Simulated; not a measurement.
# MgCdSe: what a guessed cell relaxes into, part 2 of 3

Aim: relax a trial structure of MgCdSe and see where it ends.

DFT PBE, scalar-relativistic, plane waves, PAW.

### 3 Coarse relaxation

input.yaml, as its differences from that of step 2:

```diff
@@ -25 +25,6 @@
   eigenvalues: true
+relax:
+  adjacent_minimum: "off"
+  f_tol: 0.04
+  max_steps: 70
+  cell: { stress_tol: 0.4 }
```

Launch:

```console
dft run input.yaml --threads 1 --pin off --max-ram 2560MiB --backend cpu --events-out ev --progress --plain --runs-dir out
```

Output:

```text
Warning: RAYON_NUM_THREADS=1 ignored (pool sized by the plan → 1); use --threads N
Engine: dft, aarch64-unknown-linux-gnu
Pseudopotentials: kind: paw
Pseudopotential: Mg, paw, valence charge 10, recommended cutoff 420 eV (normal), Mg.paw
Pseudopotential: Cd, paw, valence charge 20, recommended cutoff 420 eV (normal), Cd.paw
Pseudopotential: Se, paw, valence charge 16, recommended cutoff 420 eV (normal), Se.paw
Functional definition: PBE
  parameter kappa = 0.804
  parameter beta = 0.06672455060314922
  exchange = pbe_x(kappa = kappa, mu = beta*pi^2/3)
  correlation = pbe_c(beta = beta)
Crystal: 6 atoms, lattice volume = 133.976 Å³
Basis set: ecut = 420 eV, 2647 PW (Γ), exchange–correlation on 64×64×100 points (8 copies of the dense FFT grid, shifted against one another)
Bands: 56, of which v1, the nominal top of the filled ones, is band 46 counted from 1 (45 counted from 0)
Symmetry: 24 space group operations
Space group: P63/mmc (ITA 194), of the structure as read, at distance tolerance 5.1e-5 Å
k-points: 21 of 144
Non-local potential: Mg, projectors of the file, l = 0: 3, l = 1: 2, l = 2: 1
Non-local potential: Cd, projectors of the file, l = 0: 3, l = 1: 2, l = 2: 2, l = 3: 1
Non-local potential: Se, projectors of the file, l = 0: 2, l = 1: 2, l = 2: 3, l = 3: 1
PAW form: soft (Blöchl's): semilocal exchange-correlation on the pseudo side does not see the compensation charge
PAW one-centre angular grid: Mg, 110 points (default); XC on 64 Gauss nodes
PAW one-centre angular grid: Cd, 590 points (default); XC on 64 Gauss nodes
PAW one-centre angular grid: Se, 590 points (default); XC on 64 Gauss nodes
Initial density: superposition of atomic densities (neutral atoms: chi_scale 0, normalization atom), corrected by the library's trained network
Initial wavefunctions: pseudopotential atomic-orbital guess
Functional: x = pbe(κ = 0.804, μ = 0.2195149727645171), c = pbe(β = 0.06672455060314922)
SCF iter   1: F=—  HF=-31294.874432 eV  |F-HF|=—  |Δ(HF+E_count)|=         —  Δρ=2.63e-3  dr2=1.58e-2  ethr=1.77e-3  ⟨swp⟩=8.0  Hψ=4431  notcnv=0  defer=4
preconditioner: auto → Resta (q_TF=auto, 2.563 Å⁻¹)  ε∞=4.4  [insulator: Δε(μ)=0.139 eV  Ē_g=10.942 eV  σ=0.100 eV  W_gap=0.57  n_scr=36 (ndim 8)  ℏωp=20.3 eV  f_vac=0.000  D(μ)=1.27/eV (n_scr^D=2)  ε∞_Penn≈4.4]
SCF iter   2: F=—  HF=-31294.872724 eV  |F-HF|=—  |Δ(HF+E_count)|=   1.71e-3  Δρ=1.56e-3  dr2=5.23e-3  ethr=1.71e-5  ⟨swp⟩=1.8  Hψ=1487  notcnv=0  defer=6
SCF iter   3: F=—  HF=-31294.871721 eV  |F-HF|=—  |Δ(HF+E_count)|=   1.00e-3  Δρ=4.04e-4  dr2=2.75e-4  ethr=5.69e-6  ⟨swp⟩=2.0  Hψ=1277  notcnv=0  defer=6
SCF iter   4: F=—  HF=-31294.871654 eV  |F-HF|=—  |Δ(HF+E_count)|=   6.72e-5  Δρ=1.01e-4  dr2=1.65e-5  ethr=2.99e-7  ⟨swp⟩=2.0  Hψ=1865  notcnv=0  defer=6
SCF iter   5: F=—  HF=-31294.871748 eV  |F-HF|=—  |Δ(HF+E_count)|=   9.47e-5  Δρ=3.46e-5  dr2=1.84e-6  ethr=1.79e-8  ⟨swp⟩=2.0  Hψ=1862  notcnv=0  defer=6
SCF iter   6: F=—  HF=-31294.871748 eV  |F-HF|=—  |Δ(HF+E_count)|=   2.51e-7  Δρ=1.44e-5  dr2=1.89e-7  ethr=2.00e-9  ⟨swp⟩=2.0  Hψ=1864  notcnv=0  defer=6
SCF iter   7: F=-31294.871748 eV  HF=-31294.871748 eV  |F-HF|=2.88e-9  |Δ(HF+E_count)|=   1.04e-8  Δρ=3.33e-6  dr2=1.79e-8  ethr=1.09e-10  ⟨swp⟩=8.7  Hψ=4723  notcnv=0
SCF 1 converged in 7 iterations: F = -31294.871748 eV  dr2 = 1.79e-8
relax step   1: F+E_penalty+E_count = -31294.87174818 eV  Δ(F+E_penalty+E_count) = +0.000e0 eV  max|allowed force component| = 1.303e-16 eV/Å  Δτ_max = 0.0000 Å  P = +7.235 GPa  Ω = 133.976 Å³  (7 SCF iters, dr2 threshold 1.00e-7 eV, accepted)
Crystal: 6 atoms, lattice volume = 145.954 Å³
Basis set: ecut = 420 eV, 2815 PW (Γ), exchange–correlation on 64×64×100 points (8 copies of the dense FFT grid, shifted against one another)
Initial density: handed on by an earlier stage of this run
Initial wavefunctions: those handed on with the density
iter 1 solved again at ethr=8.50e-5 eV; its pass at ethr=3.10e-3 eV (dr2=7.82e-2 eV) is discarded
SCF iter   1: F=—  HF=-31295.446694 eV  |F-HF|=—  |Δ(HF+E_count)|=         —  Δρ=4.74e-3  dr2=7.83e-2  ethr=8.50e-5  ⟨swp⟩=2.0  Hψ=6908  notcnv=0
preconditioner: auto → Resta (q_TF=auto, 2.526 Å⁻¹)  ε∞=4.4  [insulator: Δε(μ)=0.154 eV  Ē_g=10.587 eV  σ=0.100 eV  W_gap=0.61  n_scr=34 (ndim 8)  ℏωp=19.4 eV  f_vac=0.000  D(μ)=1.41/eV (n_scr^D=2)  ε∞_Penn≈4.4]
SCF iter   2: F=—  HF=-31295.425491 eV  |F-HF|=—  |Δ(HF+E_count)|=   2.12e-2  Δρ=2.06e-3  dr2=1.41e-2  ethr=8.50e-5  ⟨swp⟩=2.0  Hψ=1491  notcnv=0
SCF iter   3: F=—  HF=-31295.421183 eV  |F-HF|=—  |Δ(HF+E_count)|=   4.31e-3  Δρ=7.03e-4  dr2=8.14e-4  ethr=1.53e-5  ⟨swp⟩=2.0  Hψ=1997  notcnv=0
SCF iter   4: F=—  HF=-31295.420962 eV  |F-HF|=—  |Δ(HF+E_count)|=   2.20e-4  Δρ=2.61e-4  dr2=1.19e-4  ethr=8.84e-7  ⟨swp⟩=2.0  Hψ=1990  notcnv=0
SCF iter   5: F=—  HF=-31295.420991 eV  |F-HF|=—  |Δ(HF+E_count)|=   2.84e-5  Δρ=6.36e-5  dr2=7.62e-6  ethr=1.30e-7  ⟨swp⟩=2.0  Hψ=2010  notcnv=0
SCF iter   6: F=—  HF=-31295.420990 eV  |F-HF|=—  |Δ(HF+E_count)|=   8.58e-7  Δρ=2.60e-5  dr2=8.44e-7  ethr=8.29e-9  ⟨swp⟩=2.0  Hψ=1835  notcnv=0
SCF iter   7: F=-31295.420990 eV  HF=-31295.420990 eV  |F-HF|=1.60e-8  |Δ(HF+E_count)|=   1.75e-8  Δρ=4.69e-6  dr2=3.16e-8  ethr=6.52e-10  ⟨swp⟩=6.6  Hψ=5192  notcnv=0
SCF 2 converged in 7 iterations: F = -31295.420990 eV  dr2 = 3.16e-8
relax step   2: F+E_penalty+E_count = -31295.42098968 eV  Δ(F+E_penalty+E_count) = -5.492e-1 eV  max|allowed force component| = 4.626e-17 eV/Å  Δτ_max = 0.0000 Å  P = +0.931 GPa  Ω = 145.954 Å³  energy of the carried Pulay correction = -2.115e-3 eV  (7 SCF iters, dr2 threshold 6.00e-7 eV, accepted)
Crystal: 6 atoms, lattice volume = 145.562 Å³
Basis set: ecut = 420 eV, 2849 PW (Γ), exchange–correlation on 64×64×100 points (8 copies of the dense FFT grid, shifted against one another)
iter 1 solved again at ethr=1.21e-5 eV; its pass at ethr=3.10e-3 eV (dr2=1.11e-2 eV) is discarded
SCF iter   1: F=—  HF=-31295.621259 eV  |F-HF|=—  |Δ(HF+E_count)|=         —  Δρ=2.62e-3  dr2=1.10e-2  ethr=1.21e-5  ⟨swp⟩=2.7  Hψ=7492  notcnv=0
preconditioner: auto → Kerker (q_TF=auto, 2.527 Å⁻¹)  [metal: Δε(μ)=0.079 eV  Ē_g=10.458 eV  σ=0.100 eV  W_gap=0.42  n_scr=34 (ndim 8)  ℏωp=19.5 eV  f_vac=0.000  D(μ)=1.96/eV (n_scr^D=8)]
SCF iter   2: F=—  HF=-31295.619829 eV  |F-HF|=—  |Δ(HF+E_count)|=   1.43e-3  Δρ=1.62e-3  dr2=5.11e-3  ethr=1.20e-5  ⟨swp⟩=1.0  Hψ=1176  notcnv=0
SCF iter   3: F=—  HF=-31295.618927 eV  |F-HF|=—  |Δ(HF+E_count)|=   9.02e-4  Δρ=4.25e-4  dr2=3.31e-4  ethr=5.55e-6  ⟨swp⟩=2.0  Hψ=1603  notcnv=0
SCF iter   4: F=—  HF=-31295.618772 eV  |F-HF|=—  |Δ(HF+E_count)|=   1.55e-4  Δρ=1.90e-4  dr2=8.47e-5  ethr=3.60e-7  ⟨swp⟩=2.0  Hψ=1954  notcnv=0
SCF iter   5: F=—  HF=-31295.618732 eV  |F-HF|=—  |Δ(HF+E_count)|=   3.97e-5  Δρ=8.97e-5  dr2=1.08e-5  ethr=9.21e-8  ⟨swp⟩=2.0  Hψ=1991  notcnv=0
SCF iter   6: F=—  HF=-31295.618732 eV  |F-HF|=—  |Δ(HF+E_count)|=   7.30e-7  Δρ=4.00e-5  dr2=2.26e-6  ethr=1.18e-8  ⟨swp⟩=2.0  Hψ=2071  notcnv=0
SCF iter   7: F=-31295.618731 eV  HF=-31295.618731 eV  |F-HF|=1.43e-7  |Δ(HF+E_count)|=   3.38e-7  Δρ=1.30e-5  dr2=2.43e-7  ethr=6.52e-10  ⟨swp⟩=7.3  Hψ=6122  notcnv=0
SCF 3 converged in 7 iterations: F = -31295.618731 eV  dr2 = 2.43e-7
relax step   3: F+E_penalty+E_count = -31295.61873126 eV  Δ(F+E_penalty+E_count) = -1.977e-1 eV  max|allowed force component| = 3.963e-16 eV/Å  Δτ_max = 0.0000 Å  P = -0.521 GPa  Ω = 145.562 Å³  energy of the carried Pulay correction = -2.147e-3 eV  (7 SCF iters, dr2 threshold 6.00e-7 eV, accepted)
Crystal: 6 atoms, lattice volume = 141.671 Å³
Basis set: ecut = 420 eV, 2753 PW (Γ), exchange–correlation on 64×64×100 points (8 copies of the dense FFT grid, shifted against one another)
iter 1 solved again at ethr=1.78e-5 eV; its pass at ethr=3.10e-3 eV (dr2=1.64e-2 eV) is discarded
SCF iter   1: F=—  HF=-31295.778413 eV  |F-HF|=—  |Δ(HF+E_count)|=         —  Δρ=2.85e-3  dr2=1.66e-2  ethr=1.78e-5  ⟨swp⟩=2.1  Hψ=7556  notcnv=0
preconditioner: auto → Resta (q_TF=auto, 2.539 Å⁻¹)  ε∞=4.5  [insulator: Δε(μ)=0.192 eV  Ē_g=10.486 eV  σ=0.100 eV  W_gap=0.55  n_scr=40 (ndim 8)  ℏωp=19.7 eV  f_vac=0.000  D(μ)=1.98/eV (n_scr^D=8)  ε∞_Penn≈4.5]
SCF iter   2: F=—  HF=-31295.774882 eV  |F-HF|=—  |Δ(HF+E_count)|=   3.53e-3  Δρ=1.46e-3  dr2=4.18e-3  ethr=1.78e-5  ⟨swp⟩=2.0  Hψ=1272  notcnv=0
SCF iter   3: F=—  HF=-31295.774154 eV  |F-HF|=—  |Δ(HF+E_count)|=   7.27e-4  Δρ=4.08e-4  dr2=3.16e-4  ethr=4.54e-6  ⟨swp⟩=2.0  Hψ=1949  notcnv=0
SCF iter   4: F=—  HF=-31295.774011 eV  |F-HF|=—  |Δ(HF+E_count)|=   1.43e-4  Δρ=1.57e-4  dr2=5.06e-5  ethr=3.43e-7  ⟨swp⟩=2.0  Hψ=1942  notcnv=0
SCF iter   5: F=—  HF=-31295.773998 eV  |F-HF|=—  |Δ(HF+E_count)|=   1.31e-5  Δρ=4.66e-5  dr2=3.24e-6  ethr=5.50e-8  ⟨swp⟩=2.0  Hψ=1936  notcnv=0
SCF iter   6: F=-31295.773997 eV  HF=-31295.773997 eV  |F-HF|=4.99e-9  |Δ(HF+E_count)|=   2.55e-7  Δρ=1.09e-5  dr2=1.47e-7  ethr=6.52e-10  ⟨swp⟩=8.0  Hψ=6239  notcnv=0
SCF 4 converged in 6 iterations: F = -31295.773997 eV  dr2 = 1.47e-7
relax step   4: F+E_penalty+E_count = -31295.77399733 eV  Δ(F+E_penalty+E_count) = -1.553e-1 eV  max|allowed force component| = 1.789e-16 eV/Å  Δτ_max = 0.0000 Å  P = -0.545 GPa  Ω = 141.671 Å³  energy of the carried Pulay correction = -1.582e-3 eV  (6 SCF iters, dr2 threshold 6.00e-7 eV, accepted)
Crystal: 6 atoms, lattice volume = 136.905 Å³
Basis set: ecut = 420 eV, 2715 PW (Γ), exchange–correlation on 64×64×100 points (8 copies of the dense FFT grid, shifted against one another)
iter 1 solved again at ethr=3.42e-5 eV; its pass at ethr=3.10e-3 eV (dr2=3.15e-2 eV) is discarded
SCF iter   1: F=—  HF=-31295.879556 eV  |F-HF|=—  |Δ(HF+E_count)|=         —  Δρ=3.39e-3  dr2=3.17e-2  ethr=3.42e-5  ⟨swp⟩=2.1  Hψ=7424  notcnv=0
preconditioner: auto → Resta (q_TF=auto, 2.553 Å⁻¹)  ε∞=4.6  [insulator: Δε(μ)=0.191 eV  Ē_g=10.575 eV  σ=0.100 eV  W_gap=0.74  n_scr=40 (ndim 8)  ℏωp=20.1 eV  f_vac=0.000  D(μ)=1.34/eV (n_scr^D=2)  ε∞_Penn≈4.6]
SCF iter   2: F=—  HF=-31295.871780 eV  |F-HF|=—  |Δ(HF+E_count)|=   7.78e-3  Δρ=1.63e-3  dr2=7.07e-3  ethr=3.42e-5  ⟨swp⟩=2.0  Hψ=1271  notcnv=0
SCF iter   3: F=—  HF=-31295.869997 eV  |F-HF|=—  |Δ(HF+E_count)|=   1.78e-3  Δρ=3.69e-4  dr2=2.34e-4  ethr=7.68e-6  ⟨swp⟩=2.0  Hψ=1931  notcnv=0
SCF iter   4: F=—  HF=-31295.869874 eV  |F-HF|=—  |Δ(HF+E_count)|=   1.22e-4  Δρ=1.39e-4  dr2=3.86e-5  ethr=2.55e-7  ⟨swp⟩=2.0  Hψ=1890  notcnv=0
SCF iter   5: F=—  HF=-31295.869868 eV  |F-HF|=—  |Δ(HF+E_count)|=   6.54e-6  Δρ=4.07e-5  dr2=2.40e-6  ethr=4.20e-8  ⟨swp⟩=2.0  Hψ=1930  notcnv=0
SCF iter   6: F=-31295.869868 eV  HF=-31295.869868 eV  |F-HF|=1.60e-7  |Δ(HF+E_count)|=   9.44e-8  Δρ=1.18e-5  dr2=2.94e-7  ethr=6.52e-10  ⟨swp⟩=8.5  Hψ=6430  notcnv=0
SCF 5 converged in 6 iterations: F = -31295.869868 eV  dr2 = 2.94e-7
relax step   5: F+E_penalty+E_count = -31295.86986765 eV  Δ(F+E_penalty+E_count) = -9.587e-2 eV  max|allowed force component| = 1.052e-16 eV/Å  Δτ_max = 0.0000 Å  P = +0.188 GPa  Ω = 136.905 Å³  energy of the carried Pulay correction = -8.407e-4 eV  (6 SCF iters, dr2 threshold 6.00e-7 eV, accepted)
Crystal: 6 atoms, lattice volume = 137.070 Å³
Basis set: ecut = 420 eV, 2703 PW (Γ), exchange–correlation on 64×64×100 points (8 copies of the dense FFT grid, shifted against one another)
iter 1 solved again at ethr=9.41e-7 eV; its pass at ethr=3.10e-3 eV (dr2=8.66e-4 eV) is discarded
SCF iter   1: F=—  HF=-31295.876349 eV  |F-HF|=—  |Δ(HF+E_count)|=         —  Δρ=6.68e-4  dr2=6.75e-4  ethr=9.41e-7  ⟨swp⟩=3.1  Hψ=7069  notcnv=0
preconditioner: auto → Resta (q_TF=auto, 2.553 Å⁻¹)  ε∞=4.6  [insulator: Δε(μ)=0.224 eV  Ē_g=10.587 eV  σ=0.100 eV  W_gap=0.79  n_scr=40 (ndim 8)  ℏωp=20.1 eV  f_vac=0.000  D(μ)=1.28/eV (n_scr^D=2)  ε∞_Penn≈4.6]
SCF iter   2: F=—  HF=-31295.876209 eV  |F-HF|=—  |Δ(HF+E_count)|=   1.40e-4  Δρ=3.68e-4  dr2=2.19e-4  ethr=7.33e-7  ⟨swp⟩=1.0  Hψ=1177  notcnv=0
SCF iter   3: F=—  HF=-31295.876107 eV  |F-HF|=—  |Δ(HF+E_count)|=   1.02e-4  Δρ=3.52e-5  dr2=1.48e-6  ethr=2.38e-7  ⟨swp⟩=2.0  Hψ=1754  notcnv=0
SCF iter   4: F=—  HF=-31295.876105 eV  |F-HF|=—  |Δ(HF+E_count)|=   2.26e-6  Δρ=2.51e-5  dr2=8.90e-7  ethr=6.52e-10  ⟨swp⟩=9.0  Hψ=6800  notcnv=0
SCF iter   5: F=-31295.876105 eV  HF=-31295.876105 eV  |F-HF|=2.10e-8  |Δ(HF+E_count)|=   2.09e-7  Δρ=8.75e-6  dr2=1.13e-7  ethr=6.52e-10  ⟨swp⟩=5.5  Hψ=4490  notcnv=0
SCF 6 converged in 5 iterations: F = -31295.876105 eV  dr2 = 1.13e-7
relax step   6: F+E_penalty+E_count = -31295.87610488 eV  Δ(F+E_penalty+E_count) = -6.237e-3 eV  max|allowed force component| = 6.149e-17 eV/Å  Δτ_max = 0.0000 Å  P = -0.011 GPa  Ω = 137.070 Å³  energy of the carried Pulay correction = -8.894e-4 eV  (5 SCF iters, dr2 threshold 6.00e-7 eV, accepted)
Basis set: ecut = 420 eV, 2703 PW (Γ), exchange–correlation on 72×72×90 points (8 copies of the dense FFT grid, shifted against one another)
Initial wavefunctions: pseudopotential atomic-orbital guess (no wavefunctions were taken with the density)
iter 1 solved again at ethr=6.95e-8 eV; its pass at ethr=3.10e-3 eV (dr2=6.39e-5 eV) is discarded
SCF iter   1: F=—  HF=-31295.876161 eV  |F-HF|=—  |Δ(HF+E_count)|=         —  Δρ=8.53e-4  dr2=2.93e-5  ethr=6.95e-8  ⟨swp⟩=3.0  Hψ=7043  notcnv=0
preconditioner: auto → Resta (q_TF=auto, 2.553 Å⁻¹)  ε∞=4.6  [insulator: Δε(μ)=0.226 eV  Ē_g=10.592 eV  σ=0.100 eV  W_gap=0.79  n_scr=40 (ndim 8)  ℏωp=20.1 eV  f_vac=0.000  D(μ)=1.28/eV (n_scr^D=2)  ε∞_Penn≈4.6]
SCF iter   2: F=—  HF=-31295.879349 eV  |F-HF|=—  |Δ(HF+E_count)|=   3.19e-3  Δρ=4.31e-4  dr2=7.39e-6  ethr=3.18e-8  ⟨swp⟩=2.7  Hψ=2111  notcnv=0
SCF iter   3: F=—  HF=-31295.880409 eV  |F-HF|=—  |Δ(HF+E_count)|=   1.06e-3  Δρ=7.11e-5  dr2=2.60e-7  ethr=8.03e-9  ⟨swp⟩=1.9  Hψ=1265  notcnv=0
SCF iter   4: F=—  HF=-31295.880438 eV  |F-HF|=—  |Δ(HF+E_count)|=   2.85e-5  Δρ=3.47e-6  dr2=7.99e-9  ethr=2.82e-10  ⟨swp⟩=2.0  Hψ=1928  notcnv=0
SCF iter   5: F=-31295.880438 eV  HF=-31295.880438 eV  |F-HF|=2.91e-11  |Δ(HF+E_count)|=   5.94e-9  Δρ=1.24e-6  dr2=1.59e-9  ethr=4.17e-12  ⟨swp⟩=4.9  Hψ=4250  notcnv=0
SCF 7 converged in 5 iterations: F = -31295.880438 eV  dr2 = 1.59e-9
relax step   7: F+E_penalty+E_count = -31295.88043800 eV  Δ(F+E_penalty+E_count) = -4.333e-3 eV  max|allowed force component| = 1.079e-16 eV/Å  Δτ_max = 0.0000 Å  P = +0.066 GPa  Ω = 137.070 Å³  stress off target by 1.62e-1 GPa  SCF on the basis re-selected at this cell (its energy is not comparable with the rows above)  (5 SCF iters)
basis re-selected at this cell: Δ(F+E_penalty+E_count) = -4.333e-3 eV, ΔP = +0.077 GPa vs the last step (what re-selecting the basis moved, of the pressure what is left beyond the Pulay correction that the steps carried, after the strain that the cell walked since its last selection, with what the two solves' SCF thresholds leave and, on support functions, any second-order correction that the steps lacked; it is no measure of the basis error at this ecutwfc). The dense FFT grid was sized anew with the basis: this SCF ran on 36×36×45 points, the steps before it on 32×32×50, so part of this shift can come from that change (see relax.cell in the input reference). This SCF's stress stands 1.62e-1 GPa from its target on what of the cell is left free (relax.cell.stress_tol is 4.00e-1 GPa) and its largest allowed force component is 1.08e-16 eV/Å (relax.f_tol is 4.00e-2 eV/Å): within both
SCF converged after 5 iterations
Free energy (F): -31295.880438 eV
Harris-Foulkes:  -31295.880438 eV  (|F-HF|=2.91e-11)
Internal energy: -31295.874020 eV  (E = F + TS)
E sigma→0 (E₀):  -31295.877229 eV
Entropy (-TS):   -0.006418 eV (-1.070 meV/atom)
Fermi energy:    10.102722 eV
--- Per-component energies (eV) ---
  E_band       = -2343.710883
  E_kinetic    = 1394.700161
  E_local      = -14434.003475  (includes V_loc(G=0)·N_el)
  E_nonlocal   = -932.772419
  E_hartree    = 6521.764041
  E_xc         = -618.748590
  E_vxc        = -712.955244  (∫ρ·V_xc dr)
  E_paw        = -12575.167590  (= ΣΔE_a)
  E_vpaw       = -702.207933  (= ΣTr[D̂ρ^β])
  E_aug_tail   = -0.001170  (compensation charges beyond the density's cutoff)
  E_ewald      = -10651.644978
  E_smearing   = -0.006418  (= −TS)
  E_closure    = -0.000000  (closes the sum)
  Σ components = -31295.880438   (vs F -31295.880438, Δ=0.00e0)
--- Forces (eV/Å), atoms counted from 1 ---
  atom   1  Mg    -0.00000000     0.00000000     0.00000000
  atom   2  Mg     0.00000000    -0.00000000     0.00000000
  atom   3  Cd     0.00000000    -0.00000000     0.00000000
  atom   4  Cd    -0.00000000     0.00000000     0.00000000
  atom   5  Se     0.00000000    -0.00000000     0.00000000
  atom   6  Se    -0.00000000     0.00000000     0.00000000
  max |Σ_I F_I| component: 7.40e-17 eV/Å
--- Stress (GPa, compression-positive) ---
        0.161938      -0.000000       0.000000
        0.000000       0.161938       0.000000
        0.000000       0.000000      -0.126184
  P = ⅓ Tr σ = 0.0659 GPa (0.659 kbar)
--- Band table (eV; the first three rows and the last of 21) ---
  k-point 0: bands = ["-92.9710", "-92.9710", "-66.8759", "-66.8744", "-54.0297", "-54.0294", "-54.0284", "-54.0284", "-54.0283", "-54.0283", "-38.3283", "-38.3283", "-38.3283", "-38.3283", "-38.2822", "-38.2822", "-38.2821", "-38.2821", "-38.2665", "-38.2665", "-33.6444", "-33.6444", "-33.6424", "-33.6424", "-33.6177", "-33.5956", "-3.8806", "-3.3287", "0.9519", "0.9519", "0.9684", "0.9684", "1.0727", "1.0727", "1.1130", "1.1764", "1.1764", "1.4450", "4.6466", "6.0490", "6.5397", "6.5397", "7.2281", "7.3771", "7.3771", "7.7484", "10.8699", "10.8699", "11.7002", "12.6623", "12.6623", "13.0539", "13.0841", "14.3197", "14.3197", "15.1971"]
  k-point 1: bands = ["-92.9710", "-92.9710", "-66.8757", "-66.8747", "-54.0296", "-54.0294", "-54.0284", "-54.0284", "-54.0283", "-54.0283", "-38.3283", "-38.3283", "-38.3283", "-38.3283", "-38.2822", "-38.2822", "-38.2821", "-38.2821", "-38.2665", "-38.2665", "-33.6441", "-33.6441", "-33.6427", "-33.6427", "-33.6145", "-33.5989", "-3.7885", "-3.3934", "0.9348", "0.9348", "0.9513", "0.9513", "1.0828", "1.1050", "1.1050", "1.1733", "1.1733", "1.2754", "4.7421", "5.5494", "6.6886", "6.6886", "7.2995", "7.2995", "7.9031", "8.4227", "10.7919", "10.7919", "11.7612", "11.8169", "11.8169", "12.1779", "13.8648", "14.4279", "15.6459", "15.6459"]
  k-point 2: bands = ["-92.9710", "-92.9710", "-66.8752", "-66.8752", "-54.0295", "-54.0295", "-54.0283", "-54.0283", "-54.0283", "-54.0283", "-38.3283", "-38.3283", "-38.3283", "-38.3283", "-38.2822", "-38.2822", "-38.2822", "-38.2822", "-38.2665", "-38.2665", "-33.6434", "-33.6434", "-33.6434", "-33.6434", "-33.6067", "-33.6067", "-3.5775", "-3.5775", "0.9288", "0.9288", "0.9288", "0.9288", "1.0879", "1.0879", "1.1509", "1.1509", "1.1509", "1.1509", "5.0131", "5.0131", "7.0278", "7.0278", "7.0278", "7.0278", "8.9447", "8.9447", "11.0057", "11.0057", "11.0057", "11.0057", "11.5058", "11.5058", "13.8431", "13.8431", "17.4638", "17.4638"]
  k-point 20: bands = ["-92.9710", "-92.9710", "-66.8752", "-66.8752", "-54.0295", "-54.0295", "-54.0283", "-54.0283", "-54.0283", "-54.0283", "-38.3283", "-38.3283", "-38.3283", "-38.3283", "-38.2822", "-38.2822", "-38.2822", "-38.2822", "-38.2665", "-38.2665", "-33.6435", "-33.6435", "-33.6434", "-33.6434", "-33.6067", "-33.6067", "-3.4023", "-3.4023", "0.9867", "0.9867", "1.0554", "1.0554", "1.0877", "1.0877", "1.0884", "1.0884", "1.2300", "1.2300", "4.0300", "4.0300", "4.8823", "4.8823", "7.9117", "7.9117", "10.6521", "10.6521", "10.7570", "10.7570", "11.7799", "11.7799", "13.1893", "13.1893", "14.0379", "14.0379", "16.0129", "16.0129"]
--- Relaxed structure (6 steps of the walk, 6 accepted, 1 SCFs on fresh bases) ---
  F+E_penalty+E_count = -31295.88043800 eV   max|allowed force component| = 1.079e-16 eV/Å   (the final SCF, on the basis selected at the relaxed cell)
  cell:  # Å, volume = 137.0697 Å³
    - [5.052517774581664, -3.1994343653963588e-9, 0.0]
    - [-2.52625888452004, 4.3756087474598555, 0.0]
    - [0.0, 0.0, 6.200048199244363]
  atoms:
    - { symbol: Mg, position: [-1.3008685306065864e-34, -7.622297116334112e-35, 1.4645741446690948e-35] }
    - { symbol: Mg, position: [6.213049151173226e-35, -5.792945796641898e-35, 0.49999999999999994] }
    - { symbol: Cd, position: [0.6666666666666665, 0.3333333333333333, 0.75] }
    - { symbol: Cd, position: [0.33333333333333326, 0.6666666666666667, 0.24999999999999997] }
    - { symbol: Se, position: [0.6666666666666665, 0.3333333333333333, 0.24999999999999997] }
    - { symbol: Se, position: [0.33333333333333326, 0.6666666666666667, 0.75] }
```

Wall time 77 s (1 thread of Arm Neoverse V1, shared host); peak memory 0.46 GiB.

Relaxation path:

| step | E - E(step 1) (eV/cell) | largest force component (eV/Å) | pressure (GPa) | volume (Å³) |
| --- | --- | --- | --- | --- |
| 1 | 0.0000 | 0.0000 | 7.23 | 133.98 |
| 2 | -0.5492 | 0.0000 | 0.93 | 145.95 |
| 3 | -0.7470 | 0.0000 | -0.52 | 145.56 |
| 4 | -0.9022 | 0.0000 | -0.55 | 141.67 |
| 5 | -0.9981 | 0.0000 | 0.19 | 136.91 |
| 6 | -1.0044 | 0.0000 | -0.01 | 137.07 |
| 7 | -1.0087 | 0.0000 | 0.07 | 137.07 |

Step 1 is the start. Step 7 repeats the geometry before it on a plane-wave basis chosen anew for that cell, so its energy need not be comparable with the rows above.

|  | before | after | change |
| --- | --- | --- | --- |
| a (Å) | 4.559 | 5.053 | +10.8 % |
| b (Å) | 4.559 | 5.053 | +10.8 % |
| c (Å) | 7.444 | 6.200 | -16.7 % |
| volume (Å³/atom) | 22.33 | 22.84 | +2.3 % |
| shortest distance (Å) | 2.632 | 2.917 | +10.8 % |
| space group (0.01 Å) | P6_3/mmc | P6_3/mmc | same |

Forces and stress were held to the start's 24 operations: a distortion of lower symmetry was not tested.

(Part 2 of 3 ends here.)
